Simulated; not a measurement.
# C3H4AlF (SMILES C#[C][Al]([CH3])[F]): B3LYP/6-31G(d) (spherical functions)

What is the electronic atomisation energy of C3H4AlF at B3LYP/6-31G* (spherical functions)? 

The calculation is run with an electronic-structure code.

60 further runs of the same task are left out: 60 set aside as unsound or not needed.

**1. The molecule**

C3H4AlF: 9 atoms, total charge 0, spin state singlet. SMILES: `C#[C][Al]([CH3])[F]`. Geometry: relaxed at PBE0-D4/def2-TZVP.

Bond lengths: C1–C2 1.210 Å, C2–Al3 1.900 Å, Al3–C4 1.931 Å, Al3–F5 1.650 Å, C1–H6 1.067 Å, C4–H7 1.094 Å, C4–H8 1.094 Å, C4–H9 1.092 Å. Some angles: C1–C2–Al3 177.8°, C2–Al3–C4 124.6°, C2–Al3–F5 116.1°, C4–Al3–F5 119.2°, C2–C1–H6 179.6°, Al3–C4–H7 110.8°, Al3–C4–H8 110.9°, Al3–C4–H9 112.0°, H7–C4–H8 106.6°, H7–C4–H9 108.1°.

**2. A single-point energy at B3LYP/6-31G(d) (spherical functions)**

The input, molecule.yaml:

```yaml
basis:
  gaussian: {orbitals: 6-31G_st_-spherical.json}
crystal:
  periodic: [false, false, false]
  atoms:
    - {symbol: C, position_ang: [0.214800, 2.769900, 0.344200]}
    - {symbol: C, position_ang: [0.305500, 1.631300, -0.055000]}
    - {symbol: Al, position_ang: [0.406600, -0.178300, -0.626600]}
    - {symbol: C, position_ang: [-0.438400, -1.662200, 0.274100]}
    - {symbol: F, position_ang: [1.286200, -0.460300, -1.993400]}
    - {symbol: H, position_ang: [0.139200, 3.776200, 0.690400]}
    - {symbol: H, position_ang: [-1.159600, -2.156900, -0.383600]}
    - {symbol: H, position_ang: [0.298900, -2.419800, 0.555700]}
    - {symbol: H, position_ang: [-0.964600, -1.346100, 1.177300]}
hamiltonian: {xc: {name: B3LYP}}
accuracy: high
output: {orbitals: {seedname: orbitals}}
```

The basis set 6-31G* is read from a file made from the Basis Set Exchange's data (not shown).

The run is started by

```sh
$ dft run molecule.yaml --threads 1 --pin off --max-ram 3480MiB --events-out events.jsonl --progress --plain --runs-dir runs
```

Standard output:

```text
Warning: RAYON_NUM_THREADS=1 ignored (pool sized by the plan → 1); use --threads N
Functional definition: B3LYP
  name "B3LYP"
  parameter a0 = 0.2
  parameter ax = 0.72
  parameter ac = 0.81
  exchange = (1 - a0 - ax)*slater_x + ax*b88_x + a0*exact_x
  correlation = (1 - ac)*vwn_rpa_c + ac*lyp_c
1814 factors; integrals over basis functions are off by at most 7.9e-9 eV
mean field evaluation 1: about -12480.7472 eV, gradient 6.6e1 eV
mean field evaluation 2: about -12475.7546 eV, gradient 8.3e1 eV
mean field evaluation 4: about -12490.4945 eV, gradient 3.4e0 eV
mean field evaluation 8: about -12490.6818 eV, gradient 7.3e-1 eV
mean field evaluation 16: about -12490.6834 eV, gradient 3.8e-5 eV
mean field -12490.68338090 eV, -459.0241477587 hartree, gradient 3.3e-8 eV, S^2 0.000000; 0 other end points of the search recorded, 0 dependent functions left out
reference -12490.68342391 eV, -459.0241493396 hartree; 22, 22 occupied and 60, 60 virtual orbitals, 1814 factors
Total energy: -12490.68342391 eV, -459.0241493396 hartree
```

It took 3.6 s on 1 thread of AMD EPYC 9R45 (Zen 5), shared host; peak memory 0.27 GiB.

**3. The Al atom at the same level**

The input, molecule.yaml:

```yaml
crystal:
  periodic: [false, false, false]
  atoms:
    - {symbol: Al, position_ang: [0.000000, 0.000000, 0.000000]}
basis:
  gaussian:
    orbitals: 6-31G_st_-spherical.json
hamiltonian:
  xc: {name: B3LYP}
magnetization:
  spin_polarized: true
  initial_magnetization: 1
accuracy: high
```

The basis set 6-31G* is read from a file made from the Basis Set Exchange's data (not shown).

The run is started by

```sh
$ dft run molecule.yaml --threads 1 --pin off --max-ram 3480MiB --events-out events.jsonl --progress --plain --runs-dir runs
```

Standard output:

```text
Warning: RAYON_NUM_THREADS=1 ignored (pool sized by the plan → 1); use --threads N
[... 7 set-up lines as earlier in the session ...]
140 factors; integrals over basis functions are off by at most 3.7e-9 eV
mean field evaluation 1: about -6595.0986 eV, gradient 1.4e0 eV
mean field evaluation 2: about -6595.1270 eV, gradient 3.0e-1 eV
mean field evaluation 4: about -6595.1290 eV, gradient 8.2e-2 eV
mean field evaluation 8: about -6595.1290 eV, gradient 6.5e-5 eV
mean field evaluation 16: about -6595.1305 eV, gradient 6.3e-2 eV
mean field -6595.12904725 eV, -242.3665221476 hartree, gradient 8.4e-8 eV, S^2 0.752145; 1 other end points of the search recorded, 0 dependent functions left out
reference -6595.12906861 eV, -242.3665229324 hartree; 7, 6 occupied and 11, 12 virtual orbitals, 140 factors
Total energy: -6595.12906861 eV, -242.3665229324 hartree
```

It took 0.54 s on 1 thread of AMD EPYC 9R45 (Zen 5), shared host.

**4. The C atom at the same level**

The input, job.yaml:

```yaml
crystal:
  periodic: [false, false, false]
  atoms:
    - {symbol: C, position_ang: [0.000000, 0.000000, 0.000000]}
basis:
  gaussian:
    orbitals: 6-31G_st_-spherical.json
magnetization:
  spin_polarized: true
  initial_magnetization: 2
hamiltonian:
  xc: {name: B3LYP}
accuracy: high
```

The basis set 6-31G* is read from a file made from the Basis Set Exchange's data (not shown).

Run the same way, it converges to -37.84469 Eh (log not shown).

**5. The F atom, same level**

The input, molecule.yaml:

```yaml
crystal:
  periodic: [false, false, false]
  atoms:
    - {symbol: F, position_ang: [0.000000, 0.000000, 0.000000]}
basis:
  gaussian: {orbitals: 6-31G_st_-spherical.json}
magnetization: {spin_polarized: true, initial_magnetization: 1}
hamiltonian: {xc: {name: B3LYP}}
accuracy: high
```

The basis set 6-31G* is read from a file made from the Basis Set Exchange's data (not shown).

Run the same way, it converges to -99.71458 Eh (log not shown).

**6. The H atom, same level**

The input, input.yaml:

```yaml
crystal:
  periodic: [false, false, false]
  atoms:
    - symbol: H
      position_ang: [0.000000, 0.000000, 0.000000]
basis:
  gaussian: {orbitals: "6-31G*"}
magnetization: {spin_polarized: true, initial_magnetization: 1}
hamiltonian: {xc: {name: B3LYP}}
accuracy: high
```

The run is started by

```sh
$ dft run input.yaml --threads 1 --pin off --max-ram 3480MiB --events-out events.jsonl --progress --plain --runs-dir runs
```

Standard output:

```text
Warning: RAYON_NUM_THREADS=1 ignored (pool sized by the plan → 1); use --threads N
[... 7 set-up lines as earlier in the session ...]
3 factors; integrals over basis functions are off by at most 5.4e-10 eV
mean field evaluation 1: about -13.6135 eV, gradient 2.1e-1 eV
mean field evaluation 2: about -13.6127 eV, gradient 2.0e-1 eV
mean field evaluation 4: about -13.6131 eV, gradient 4.2e-7 eV
mean field evaluation 8: about -13.6131 eV, gradient 8.0e-10 eV
mean field -13.61309805 eV, -0.5002721262 hartree, gradient 8.6e-9 eV, S^2 0.750000; 0 other end points of the search recorded, 0 dependent functions left out
reference -13.61311596 eV, -0.5002727842 hartree; 1, 0 occupied and 1, 2 virtual orbitals, 3 factors
Total energy: -13.61311596 eV, -0.5002727842 hartree
```

Wall time 0.08 s (1 thread of AMD EPYC 9R45 (Zen 5), shared host).

**7. Summary of results**

Level: B3LYP/6-31G* (spherical functions).

| quantity | value |
| --- | --- |
| molecule: total energy | -459.02415 Eh |
| molecule: HOMO energy | -7.68 eV |
| molecule: LUMO energy | -1.11 eV |
| molecule: HOMO–LUMO gap | 6.57 eV |
| Al atom: total energy | -242.36652 Eh |
| Al atom: ⟨S²⟩ | 0.752 |
| C atom: total energy | -37.84469 Eh |
| C atom: ⟨S²⟩ | 2.002 |
| F atom: total energy | -99.71458 Eh |
| F atom: ⟨S²⟩ | 0.751 |
| H atom: total energy | -0.50027 Eh |
| H atom: ⟨S²⟩ | 0.750 |
| electronic atomisation energy | 38.310 eV |

Taking the molecule apart into free atoms costs 38.31 eV (883 kcal/mol), before zero-point energy and without spin-orbit coupling.
